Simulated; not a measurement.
# Sc5Te: one candidate of a structure search, part 3 of 3

The task: take a trial cell of Sc5Te to zero force and stress.

DFT PBE, scalar-relativistic, plane waves, PAW.

## Step 4: Spin check on a coarse mesh

Contents of input.yaml:

```yaml
crystal:
  lattice:
    - [5.9478689223, 0.0, 0.0]
    - [-2.9739344611, 5.1510055851, 0.0]
    - [0.0, 0.0, 5.3772717991]
  atoms:
    - { symbol: Sc, position: [0.5, 0.0, 0.5], spin: 1.0 }
    - { symbol: Sc, position: [0.5, 0.5, 0.5], spin: 1.0 }
    - { symbol: Sc, position: [0.0, 0.5, 0.5], spin: 1.0 }
    - { symbol: Sc, position: [0.3333333333, 0.6666666667, 0.0], spin: 1.0 }
    - { symbol: Sc, position: [0.6666666667, 0.3333333333, 0.0], spin: 1.0 }
    - { symbol: Te, position: [0.0, 0.0, 0.0] }
basis:
  ecutwfc: 420
kpoints:
  mp_grid: { grid: [3, 3, 4] }
hamiltonian:
  xc: pbe
scf:
  occupations: { method: gaussian, width: 0.1 }
  lower_state_search: "off"
output:
  forces: true
  stress: true
  eigenvalues: true
  populations: true
magnetization:
  spin_polarized: true
```

Run with:

```bash
dft run input.yaml --threads 1 --pin off --max-ram 2560MiB --backend cpu --events-out ev --progress --plain --runs-dir out
```

Standard output, shortened:

```text
[...]
SCF converged after 19 iterations
Magnetization: 3.2485 μB (37.1242 up, 33.8758 down)
Absolute magnetization: 3.2487 μB (∫|ρ↑−ρ↓|, with the PAW one-centre terms)
Spin contamination: 0.0711 ħ² per cell (⟨S²⟩ above its minimum at these occupations)
[...]
       -0.000000      -0.385705       0.000000
        0.000000       0.000000       1.291340
  P = ⅓ Tr σ = 0.1733 GPa (1.733 kbar)
--- Band table (eV; the first three rows and the last of 18) ---
[...]
--- Löwdin populations: 6 sites ---
  site symbol       q [e]    m [muB]
     0     Sc     10.8608     0.3876
     1     Sc     10.8608     0.3876
     2     Sc     10.8608     0.3876
     3     Sc     10.7583     0.8687
     4     Sc     10.7583     0.8687
     5     Te     16.2518     0.0167
  spilling = 0.009143 (of n_electrons = 71.000000)
```

Run time: 20 s. Hardware: 1 thread of Arm Neoverse V1, shared host; peak memory 0.47 GiB.

Per atom:

| atom | moment in the atom's sphere (μB) | Löwdin electrons |
| --- | --- | --- |
| Sc1 | 0.25 | 10.86 |
| Sc2 | 0.25 | 10.86 |
| Sc3 | 0.25 | 10.86 |
| Sc4 | 0.61 | 10.76 |
| Sc5 | 0.61 | 10.76 |
| Te6 | 0.03 | 16.25 |

The Löwdin counts miss 0.65 of the 71 electrons, which the atomic orbitals do not span, so they are no charges.

The same cell is solved with trial moments on Sc. The largest site moment that stays is 0.61 μB and the cell's total 3.25 μB. The workflow keeps spin only above 0.25 μB on a site, so spin is kept from here on.

## Step 5: Relaxation on the finer mesh

The end of the coarse run is made exact in the group found at a tolerance of 0.06 Å and reduced to its primitive cell.

Contents of input.yaml:

```yaml
crystal:
  lattice:
    - [5.9478689223, 0.0, 0.0]
    - [-2.9739344611, 5.1510055851, 0.0]
    - [0.0, 0.0, 5.3772717991]
  atoms:
    - { symbol: Sc, position: [0.5, 0.0, 0.5], spin: 0.28 }
    - { symbol: Sc, position: [0.5, 0.5, 0.5], spin: 0.28 }
    - { symbol: Sc, position: [0.0, 0.5, 0.5], spin: 0.28 }
    - { symbol: Sc, position: [0.3333333333, 0.6666666667, 0.0], spin: 0.67 }
    - { symbol: Sc, position: [0.6666666667, 0.3333333333, 0.0], spin: 0.67 }
    - { symbol: Te, position: [0.0, 0.0, 0.0] }
basis:
  ecutwfc: 420
kpoints:
  mp_grid: { grid: [6, 6, 8] }
hamiltonian:
  xc: pbe
scf:
  occupations: { method: gaussian, width: 0.1 }
output:
  forces: true
  stress: true
  eigenvalues: true
  populations: true
magnetization:
  spin_polarized: true
relax:
  adjacent_minimum: "off"
  f_tol: 0.01
  max_steps: 80
  cell: { stress_tol: 0.05 }
```

Run with:

```bash
dft run input.yaml --threads 1 --pin off --max-ram 2560MiB --backend cpu --events-out ev --progress --plain --runs-dir out
```

Standard output:

```text
Warning: RAYON_NUM_THREADS=1 ignored (pool sized by the plan → 1); use --threads N
Engine: dft, aarch64-unknown-linux-gnu
Pseudopotentials: kind: paw
Pseudopotential: Sc, paw, valence charge 11, recommended cutoff 420 eV (normal), Sc.paw
Pseudopotential: Te, paw, valence charge 16, recommended cutoff 420 eV (normal), Te.paw
Functional definition: PBE
  parameter kappa = 0.804
  parameter beta = 0.06672455060314922
  exchange = pbe_x(kappa = kappa, mu = beta*pi^2/3)
  correlation = pbe_c(beta = beta)
Crystal: 6 atoms, lattice volume = 164.746 Å³
Basis set: ecut = 420 eV, 3209 PW (Γ), exchange–correlation on 80×80×72 points (8 copies of the dense FFT grid, shifted against one another)
Bands: 44, of which v1, the nominal top of the filled ones, is band 36 counted from 1 (35 counted from 0)
Symmetry: 24 space group operations
Space group: P6/mmm (ITA 191), of the structure as read, at distance tolerance 5.5e-5 Å
Magnetic group: BNS 191.233 (UNI 1463), of the structure as read, at distance tolerance 5.5e-5 Å
k-points: 35 of 288
Non-local potential: Sc, projectors of the file, l = 0: 3, l = 1: 2, l = 2: 3, l = 3: 1
Non-local potential: Te, projectors of the file, l = 0: 2, l = 1: 2, l = 2: 2, l = 3: 2
PAW form: soft (Blöchl's): semilocal exchange-correlation on the pseudo side does not see the compensation charge
PAW one-centre angular grid: Sc, 590 points (default); XC on 64 Gauss nodes
PAW one-centre angular grid: Te, 590 points (default); XC on 64 Gauss nodes
Initial density: superposition of atomic densities (chi_scale 0.1, normalization cell, long waves kept (reshape's long-wave potential 0.01 eV rms))
Starting moments: Σ|m| = 2.18 μB on 5 of 6 sites
Initial wavefunctions: pseudopotential atomic-orbital guess
Functional: x = pbe(κ = 0.804, μ = 0.2195149727645171), c = pbe(β = 0.06672455060314922)
SCF iter   1: F=—  HF=-17660.218367 eV  |F-HF|=—  |Δ(HF+E_count)|=         —  Δρ=3.25e-2 (↑3.18e-2 ↓3.25e-2)  dr2=2.90e1  dr2_m=6.58e-2  M=2.022 μB ∫|m|=2.063 μB  β_m=0.30  ethr=3.10e-3  ⟨swp⟩=7.2  Hψ=12871  notcnv=0
Mixer restart at iter 1: flushing history
preconditioner: auto → Kerker (q_TF=auto, 2.371 Å⁻¹)  [metal: Δε(μ)=0.002 eV  Ē_g=3.066 eV  σ=0.100 eV  W_gap=0.01  n_scr=28 (ndim 8)  ℏωp=13.3 eV  f_vac=0.000  D(μ)=12.62/eV (n_scr^D=150)]
spin=Collinear: Kerker preconditioning applied to the charge; magnetization (m = ρ↑ − ρ↓) channel mixes plain (no charge-response kernel on spin).
SCF iter   2: F=—  HF=-17659.331357 eV  |F-HF|=—  |Δ(HF+E_count)|=   8.87e-1  Δρ=2.24e-2 (↑2.23e-2 ↓2.24e-2)  dr2=1.49e1  dr2_m=3.88e-2  M=2.085 μB ∫|m|=2.135 μB  β_m=0.63  ethr=3.10e-3  ⟨swp⟩=3.4  Hψ=5194  notcnv=0  defer=61
SCF iter   3: F=—  HF=-17656.948294 eV  |F-HF|=—  |Δ(HF+E_count)|=    2.38e0  Δρ=4.35e-3 (↑4.35e-3 ↓4.25e-3)  dr2=3.33e-1  dr2_m=2.02e-3  M=2.248 μB ∫|m|=2.269 μB  β_m=0.70  ethr=3.10e-3  ⟨swp⟩=4.9  Hψ=7060  notcnv=0  defer=54
SCF iter   4: F=—  HF=-17656.931090 eV  |F-HF|=—  |Δ(HF+E_count)|=   1.72e-2  Δρ=2.57e-3 (↑2.57e-3 ↓2.16e-3)  dr2=5.22e-2  dr2_m=1.50e-3  M=2.327 μB ∫|m|=2.341 μB  β_m=0.85  ethr=4.69e-4  ⟨swp⟩=2.9  Hψ=4966  notcnv=0  defer=46
SCF iter   5: F=—  HF=-17656.947579 eV  |F-HF|=—  |Δ(HF+E_count)|=         —  Δρ=1.36e-3 (↑1.13e-3 ↓1.36e-3)  dr2=5.44e-3  dr2_m=1.43e-3  M=2.501 μB ∫|m|=2.515 μB  β_m=0.85  ethr=7.36e-5  ⟨swp⟩=2.2  Hψ=4451  notcnv=0  defer=44
Mixer restart at iter 5: flushing history
SCF iter   6: F=—  HF=-17656.953005 eV  |F-HF|=—  |Δ(HF+E_count)|=   5.43e-3  Δρ=1.06e-3 (↑1.06e-3 ↓7.97e-4)  dr2=1.66e-3  dr2_m=1.12e-3  M=2.604 μB ∫|m|=2.621 μB  β_m=0.92  ethr=7.66e-6  ⟨swp⟩=2.2  Hψ=5773  notcnv=0  defer=44
SCF iter   7: F=—  HF=-17656.955437 eV  |F-HF|=—  |Δ(HF+E_count)|=   2.43e-3  Δρ=6.95e-4 (↑6.95e-4 ↓6.63e-4)  dr2=4.83e-4  dr2_m=6.33e-4  M=2.687 μB ∫|m|=2.707 μB  β_m=0.81  ethr=2.34e-6  ⟨swp⟩=2.5  Hψ=5409  notcnv=0  defer=44
SCF iter   8: F=—  HF=-17656.958326 eV  |F-HF|=—  |Δ(HF+E_count)|=   2.89e-3  Δρ=4.71e-4 (↑4.71e-4 ↓3.58e-4)  dr2=1.89e-4  dr2_m=2.42e-4  M=2.811 μB ∫|m|=2.834 μB  β_m=0.98  ethr=6.81e-7  ⟨swp⟩=2.8  Hψ=5571  notcnv=0  defer=44
SCF iter   9: F=—  HF=-17656.959561 eV  |F-HF|=—  |Δ(HF+E_count)|=   1.24e-3  Δρ=1.48e-4 (↑1.17e-4 ↓1.48e-4)  dr2=2.04e-4  dr2_m=9.00e-6  M=2.909 μB ∫|m|=2.937 μB  β_m=0.94  ethr=2.67e-7  ⟨swp⟩=3.1  Hψ=6283  notcnv=0  defer=44
SCF iter  10: F=—  HF=-17656.959641 eV  |F-HF|=—  |Δ(HF+E_count)|=   8.03e-5  Δρ=9.10e-5 (↑5.05e-5 ↓9.10e-5)  dr2=3.08e-5  dr2_m=5.82e-6  M=2.914 μB ∫|m|=2.942 μB  β_m=0.97  ethr=2.67e-7  ⟨swp⟩=2.0  Hψ=3804  notcnv=0  defer=44
SCF iter  11: F=—  HF=-17656.959676 eV  |F-HF|=—  |Δ(HF+E_count)|=   3.51e-5  Δρ=4.89e-5 (↑4.89e-5 ↓4.59e-5)  dr2=2.28e-6  dr2_m=3.11e-6  M=2.912 μB ∫|m|=2.940 μB  β_m=0.99  ethr=4.34e-8  ⟨swp⟩=2.3  Hψ=5492  notcnv=0  defer=44
SCF iter  12: F=—  HF=-17656.959693 eV  |F-HF|=—  |Δ(HF+E_count)|=   1.72e-5  Δρ=3.28e-5 (↑3.28e-5 ↓1.94e-5)  dr2=1.50e-6  dr2_m=9.41e-7  M=2.911 μB ∫|m|=2.939 μB  β_m=0.99  ethr=3.22e-9  ⟨swp⟩=3.3  Hψ=6252  notcnv=0  defer=44
SCF iter  13: F=—  HF=-17656.959698 eV  |F-HF|=—  |Δ(HF+E_count)|=   4.55e-6  Δρ=1.21e-5 (↑8.38e-6 ↓1.21e-5)  dr2=2.52e-7  dr2_m=1.38e-7  M=2.907 μB ∫|m|=2.935 μB  β_m=1.00  ethr=2.12e-9  ⟨swp⟩=3.1  Hψ=6072  notcnv=0  defer=44
SCF iter  14: F=—  HF=-17656.959699 eV  |F-HF|=—  |Δ(HF+E_count)|=   7.53e-7  Δρ=6.76e-6 (↑6.76e-6 ↓3.70e-6)  dr2=1.41e-7  dr2_m=2.80e-8  M=2.904 μB ∫|m|=2.932 μB  β_m=1.00  ethr=3.55e-10  ⟨swp⟩=3.1  Hψ=6059  notcnv=0  defer=44
SCF iter  15: F=—  HF=-17656.959699 eV  |F-HF|=—  |Δ(HF+E_count)|=   1.51e-7  Δρ=2.22e-6 (↑2.22e-6 ↓1.66e-6)  dr2=1.44e-8  dr2_m=4.64e-9  M=2.903 μB ∫|m|=2.931 μB  β_m=1.00  ethr=1.99e-10  ⟨swp⟩=3.1  Hψ=5536  notcnv=0  defer=44
iter 16 did not close the SCF: its close was put off until two iterations running show no level that it waits for move by more than its bar (scf_convergence_deferred on its scf_iter line)
SCF iter  16: F=-17656.959699 eV  HF=-17656.959699 eV  |F-HF|=7.93e-10  |Δ(HF+E_count)|=   3.90e-8  Δρ=8.62e-7 (↑8.62e-7 ↓7.06e-7)  dr2=2.80e-9  dr2_m=7.08e-10  M=2.903 μB ∫|m|=2.930 μB  β_m=1.00  ethr=2.03e-11  ⟨swp⟩=8.7  Hψ=14078  notcnv=0
iter 17 did not close the SCF: its close was put off until two iterations running show no level that it waits for move by more than its bar (scf_convergence_deferred on its scf_iter line)
SCF iter  17: F=-17656.959699 eV  HF=-17656.959699 eV  |F-HF|=2.11e-10  |Δ(HF+E_count)|=   5.14e-9  Δρ=2.69e-7 (↑2.69e-7 ↓2.02e-7)  dr2=3.64e-10  dr2_m=5.38e-11  M=2.903 μB ∫|m|=2.930 μB  β_m=1.00  ethr=3.94e-12  ⟨swp⟩=1.1  Hψ=8471  notcnv=0
SCF iter  18: F=-17656.959699 eV  HF=-17656.959699 eV  |F-HF|=3.64e-11  |Δ(HF+E_count)|=  2.62e-10  Δρ=7.53e-8 (↑7.53e-8 ↓4.89e-8)  dr2=4.82e-11  dr2_m=1.90e-12  M=2.903 μB ∫|m|=2.930 μB  ethr=1.00e-12  ⟨swp⟩=1.0  Hψ=7224  notcnv=0
SCF 1 converged in 18 iterations: F = -17656.959699 eV  dr2 = 4.82e-11
relax step   1: F+E_penalty+E_count = -17656.95969894 eV  Δ(F+E_penalty+E_count) = +0.000e0 eV  max|allowed force component| = 7.093e-17 eV/Å  Δτ_max = 0.0000 Å  P = +0.203 GPa  Ω = 164.746 Å³  (18 SCF iters, dr2 threshold 1.00e-7 eV, accepted)
[... 18 lines left out ...]
relax step   2: F+E_penalty+E_count = -17656.97844205 eV  Δ(F+E_penalty+E_count) = -1.874e-2 eV  max|allowed force component| = 2.698e-17 eV/Å  Δτ_max = 0.0000 Å  P = -0.082 GPa  Ω = 165.602 Å³  energy of the carried Pulay correction = -1.206e-4 eV  (8 SCF iters, dr2 threshold 6.00e-7 eV, accepted)
[... 14 lines left out ...]
relax step   3: F+E_penalty+E_count = -17656.98281816 eV  Δ(F+E_penalty+E_count) = -4.376e-3 eV  max|allowed force component| = 4.626e-17 eV/Å  Δτ_max = 0.0000 Å  P = +0.094 GPa  Ω = 164.481 Å³  energy of the carried Pulay correction = +5.932e-5 eV  (8 SCF iters, dr2 threshold 3.85e-7 eV, accepted)
[... 13 lines left out ...]
relax step   4: F+E_penalty+E_count = -17656.98287684 eV  Δ(F+E_penalty+E_count) = -5.868e-5 eV  max|allowed force component| = 2.776e-17 eV/Å  Δτ_max = 0.0000 Å  P = -0.026 GPa  Ω = 165.023 Å³  energy of the carried Pulay correction = -2.437e-5 eV  (8 SCF iters, dr2 threshold 3.01e-8 eV, accepted)
[... 12 lines left out ...]
relax step   5: F+E_penalty+E_count = -17656.98289272 eV  Δ(F+E_penalty+E_count) = -1.588e-5 eV  max|allowed force component| = 1.850e-17 eV/Å  Δτ_max = 0.0000 Å  P = -0.027 GPa  Ω = 165.023 Å³  stress off target by 3.57e-2 GPa  SCF on the basis re-selected at this cell (its energy is not comparable with the rows above)  (5 SCF iters)
basis re-selected at this cell: Δ(F+E_penalty+E_count) = -1.588e-5 eV, ΔP = -0.001 GPa vs the last step (what re-selecting the basis moved, of the pressure what is left beyond the Pulay correction that the steps carried, after the strain that the cell walked since its last selection, with what the two solves' SCF thresholds leave and, on support functions, any second-order correction that the steps lacked; it is no measure of the basis error at this ecutwfc). The dense FFT grid was sized anew with the basis: this SCF ran on 40×40×40 points, the steps before it on 40×40×36, so part of this shift can come from that change (see relax.cell in the input reference). This SCF's stress stands 3.57e-2 GPa from its target on what of the cell is left free (relax.cell.stress_tol is 5.00e-2 GPa) and its largest allowed force component is 1.85e-17 eV/Å (relax.f_tol is 1.00e-2 eV/Å): within both
SCF converged after 5 iterations
Magnetization: 3.0302 μB (37.0151 up, 33.9849 down)
Absolute magnetization: 3.0681 μB (∫|ρ↑−ρ↓|, with the PAW one-centre terms)
Spin contamination: 0.0347 ħ² per cell (⟨S²⟩ above its minimum at these occupations)
Per-site moments (μB) at R_I (Å): [(0.25131431541504573, 1.2113129527829745), (0.25131431541504556, 1.2113129527829745), (0.25131431541504556, 1.2113129527829745), (0.585166925719698, 1.3369230978171258), (0.5851669257196982, 1.336923097817126), (-0.009357429955149491, 1.3987037187242612)]
Free energy (F): -17656.982893 eV
Harris-Foulkes:  -17656.982893 eV  (|F-HF|=7.64e-11)
Internal energy: -17656.932459 eV  (E = F + TS)
E sigma→0 (E₀):  -17656.957676 eV
Entropy (-TS):   -0.050433 eV (-8.406 meV/atom)
Fermi energy:    8.920675 eV
--- Per-component energies (eV) ---
  E_band       = -1141.736869
  E_kinetic    = 1483.087858
  E_local      = -5765.967368  (includes V_loc(G=0)·N_el)
  E_nonlocal   = 111.627744
  E_hartree    = 2369.793529
  E_xc         = -643.480420
  E_vxc        = -746.646477  (∫ρ·V_xc dr)
  E_paw        = -9441.778738  (= ΣΔE_a)
  E_vpaw       = -963.425616  (= ΣTr[D̂ρ^β])
  E_aug_tail   = -0.000119  (compensation charges beyond the density's cutoff)
  E_ewald      = -5770.214945
  E_smearing   = -0.050433  (= −TS)
  E_closure    = 0.000000  (closes the sum)
  Σ components = -17656.982893   (vs F -17656.982893, Δ=0.00e0)
--- Forces (eV/Å), atoms counted from 1 ---
  atom   1  Sc    -0.00000000     0.00000000     0.00000000
  atom   2  Sc    -0.00000000     0.00000000    -0.00000000
  atom   3  Sc    -0.00000000    -0.00000000     0.00000000
  atom   4  Sc    -0.00000000    -0.00000000    -0.00000000
  atom   5  Sc    -0.00000000     0.00000000     0.00000000
  atom   6  Te     0.00000000     0.00000000     0.00000000
  max |Σ_I F_I| component: 1.39e-17 eV/Å
--- Stress (GPa, compression-positive) ---
       -0.022051      -0.000000      -0.000000
       -0.000000      -0.022051       0.000000
       -0.000000       0.000000      -0.035710
  P = ⅓ Tr σ = -0.0266 GPa (-0.266 kbar)
--- Band table (eV; the first three rows and the last of 70) ---
  k-point 0 ↑: bands = ["-40.9591", "-40.9352", "-40.8051", "-40.7065", "-40.7065", "-28.5296", "-28.5121", "-28.5121", "-28.4832", "-28.4832", "-19.7429", "-19.6941", "-19.6941", "-19.6794", "-19.6794", "-19.6671", "-19.5717", "-19.5717", "-19.4837", "-19.3611", "-19.3436", "-19.3436", "-19.2774", "-19.0374", "-19.0374", "-2.4685", "4.7672", "5.5130", "5.5130", "6.2220", "7.4273", "7.8483", "7.8483", "7.9436", "8.1351", "8.6099", "8.6099", "8.7010", "8.7010", "8.7676", "9.3495", "9.3495", "10.0998", "10.7673"]
[... 3 lines left out ...]
--- Relaxed structure (4 steps of the walk, 4 accepted, 1 SCFs on fresh bases) ---
  F+E_penalty+E_count = -17656.98289272 eV   max|allowed force component| = 1.850e-17 eV/Å   (the final SCF, on the basis selected at the relaxed cell)
  cell:  # Å, volume = 165.0228 Å³
    - [5.873032498341694, -2.8504358638715317e-11, 0.0]
    - [-2.9365162491461616, 5.086195340829749, 0.0]
    - [0.0, 0.0, 5.524444457222687]
  atoms:
    - { symbol: Sc, position: [0.5, -4.0389678347315804e-28, 0.5000000000000001] }
    - { symbol: Sc, position: [0.5, 0.5000000000000001, 0.5000000000000001] }
    - { symbol: Sc, position: [-2.7755575615628914e-17, 0.5, 0.5000000000000001] }
    - { symbol: Sc, position: [0.3333333333333333, 0.6666666666666669, 0.0] }
    - { symbol: Sc, position: [0.6666666666666669, 0.33333333333333337, 0.0] }
    - { symbol: Te, position: [-5.669409326493048e-35, -3.6935012287181383e-35, 0.0] }
--- Löwdin populations: 6 sites ---
  site symbol       q [e]    m [muB]
     0     Sc     10.8758     0.3896
     1     Sc     10.8758     0.3896
     2     Sc     10.8758     0.3896
     3     Sc     10.7357     0.8068
     4     Sc     10.7357     0.8068
     5     Te     16.2457    -0.0325
  spilling = 0.009234 (of n_electrons = 71.000000)
```

Wall time 4.1 min (1 thread of Arm Neoverse V1, shared host); peak memory 0.7 GiB.

Relaxation path:

| step | E - E(step 1) (eV/cell) | largest force component (eV/Å) | pressure (GPa) | volume (Å³) |
| --- | --- | --- | --- | --- |
| 1 | 0.0000 | 0.0000 | 0.20 | 164.75 |
| 2 | -0.0187 | 0.0000 | -0.08 | 165.60 |
| 3 | -0.0231 | 0.0000 | 0.09 | 164.48 |
| 4 | -0.0232 | 0.0000 | -0.03 | 165.02 |
| 5 | -0.0232 | 0.0000 | -0.03 | 165.02 |

Step 1 is the start. Step 5 repeats the geometry before it on a plane-wave basis chosen anew for that cell, so its energy need not be comparable with the rows above.

|  | before | after | change |
| --- | --- | --- | --- |
| a (Å) | 5.948 | 5.873 | -1.3 % |
| b (Å) | 5.948 | 5.873 | -1.3 % |
| c (Å) | 5.377 | 5.524 | +2.7 % |
| volume (Å³/atom) | 27.46 | 27.50 | +0.2 % |
| shortest distance (Å) | 2.974 | 2.937 | -1.3 % |
| space group (0.01 Å) | P6/mmm | P6/mmm | same |

The run keeps the 24 symmetry operations of the start, so it could not have lowered the symmetry.

Site by site:

| atom | moment in the atom's sphere (μB) | Löwdin electrons |
| --- | --- | --- |
| Sc1 | 0.25 | 10.88 |
| Sc2 | 0.25 | 10.88 |
| Sc3 | 0.25 | 10.88 |
| Sc4 | 0.59 | 10.74 |
| Sc5 | 0.59 | 10.74 |
| Te6 | -0.01 | 16.25 |

The Löwdin counts miss 0.66 of the 71 electrons, which the atomic orbitals do not span, so they are no charges.

## Step 6: The same system, input altered

Contents of input.yaml:

```yaml
crystal:
  lattice:
    - [5.8730324983, 0.0, 0.0]
    - [-2.9365162491, 5.0861953408, 0.0]
    - [0.0, 0.0, 5.5244444572]
  atoms:
    - { symbol: Sc, position: [0.5, 0.0, 0.5], spin: 0.28 }
    - { symbol: Sc, position: [0.5, 0.5, 0.5], spin: 0.28 }
    - { symbol: Sc, position: [0.0, 0.5, 0.5], spin: 0.28 }
    - { symbol: Sc, position: [0.3333333333, 0.6666666667, 0.0], spin: 0.67 }
    - { symbol: Sc, position: [0.6666666667, 0.3333333333, 0.0], spin: 0.67 }
    - { symbol: Te, position: [0.0, 0.0, 0.0] }
basis:
  ecutwfc: 420
kpoints:
  mp_grid: { grid: [6, 5, 9] }
hamiltonian:
  xc: pbe
scf:
  occupations: { method: gaussian, width: 0.1 }
  max_iter: 100
output:
  forces: true
  eigenvalues: true
  stress: true
magnetization:
  spin_polarized: true
```

Run with:

```bash
dft run input.yaml --threads 1 --pin off --max-ram 2560MiB --backend cpu --events-out ev --progress --plain --runs-dir out
```

Standard output, shortened:

```text
Warning: crystal.symmetry: narrowed to the stabiliser of the k-point mesh — unitary ops 24 → 4; excluded 20 operations that carry a point of the 6×5×9 mesh (shift [0, 0, 0]) off the mesh (the run samples exactly the mesh kpoints.mp_grid names, as under crystal.symmetry.detect: false, and [...]
Warning: RAYON_NUM_THREADS=1 ignored (pool sized by the plan → 1); use --threads N
[...]
Pseudopotentials: kind: paw
Pseudopotential: Sc, paw, valence charge 11, recommended cutoff 420 eV (normal), Sc.paw
Pseudopotential: Te, paw, valence charge 16, recommended cutoff 420 eV (normal), Te.paw
[...]
Fermi energy:    8.916416 eV
[...]
--- Forces (eV/Å), atoms counted from 1 ---
  atom   1  Sc     0.00000000     0.00000000     0.00000000
  atom   2  Sc     0.00000000    -0.00000000     0.00000000
  atom   3  Sc     0.00000000    -0.00000000     0.00000000
  atom   4  Sc    -0.00032225    -0.00058997     0.00000000
  atom   5  Sc     0.00032225     0.00058997     0.00000000
  atom   6  Te     0.00000000    -0.00000000     0.00000000
[...]
--- Stress (GPa, compression-positive) ---
       -0.032842      -0.008677       0.000000
       -0.008677      -0.031972       0.000000
        0.000000       0.000000      -0.024603
  P = ⅓ Tr σ = -0.0298 GPa (-0.298 kbar)
--- Band table (eV; the first three rows and the last of 160) ---
[...]
```

Run time: 2.7 min. Hardware: 1 thread of Arm Neoverse V1, shared host; peak memory 1 GiB.

## Step 7: Checking the result

This run ends as converged, with warnings (symmetry narrowed by mesh). Its log warns: «crystal.symmetry: narrowed to the stabiliser of the k-point mesh — unitary ops 24 → 4; excluded 20 operations that carry a point of the 6×5×9 mesh (shift [0, 0 ...»

The suspect setting: kpoints.mp_grid.grid is [6, 5, 9]. The risk: uneven k-mesh. No harm here: the energy lies within 1 meV an atom of the sound run's.

To undo it: set kpoints.mp_grid.grid to [6, 6, 8].

| run | ending | energy change | pressure (GPa) | gap (eV) | abs. moment (μB) | force (eV/Å) | cycles | time |
| --- | --- | --- | --- | --- | --- | --- | --- | --- |
| step 5 | converged | 0 | 0.0 | 0.00 | 3.07 | 0.00 | - | 4.1 min |
| altered | converged | 0.0 meV/atom | 0.0 | 0.00 | 2.99 | 0.00 | 16 | 2.7 min |

Changing the k-point mesh moves the energy by 0.0 meV/atom, and the absolute moment goes from 3.07 to 2.99 μB. The energy is not variational in the mesh, so the sign tells nothing.

## Step 8: What came out

This closing draws on all 3 parts. Changes of volume or cell count from the first structure of part 1.

| quantity | value |
| --- | --- |
| symmetry at the end (tolerance 0.05 Å) | space group P6/mmm (No. 191) |
| conventional cell | a = 5.873 Å, b = 5.873 Å, c = 5.524 Å, α = 90.00°, β = 90.00°, γ = 120.00° |
| volume | 27.50 Å³/atom |
| energy over the elements | +0.34 eV/atom |
| gap on the mesh | none (metal) |
| total moment | 3.03 μB/cell |

**Reading.** The space group P6/mmm (No. 191) is kept, and the volume per atom grows by 23.8 % from the first guess. The formation energy is positive, so the separate elements lie lower. No finished test with a distortion of lower symmetry is shown, so the end may be a saddle point. The runs treat Te without spin-orbit coupling. Other magnetic orders were not searched.
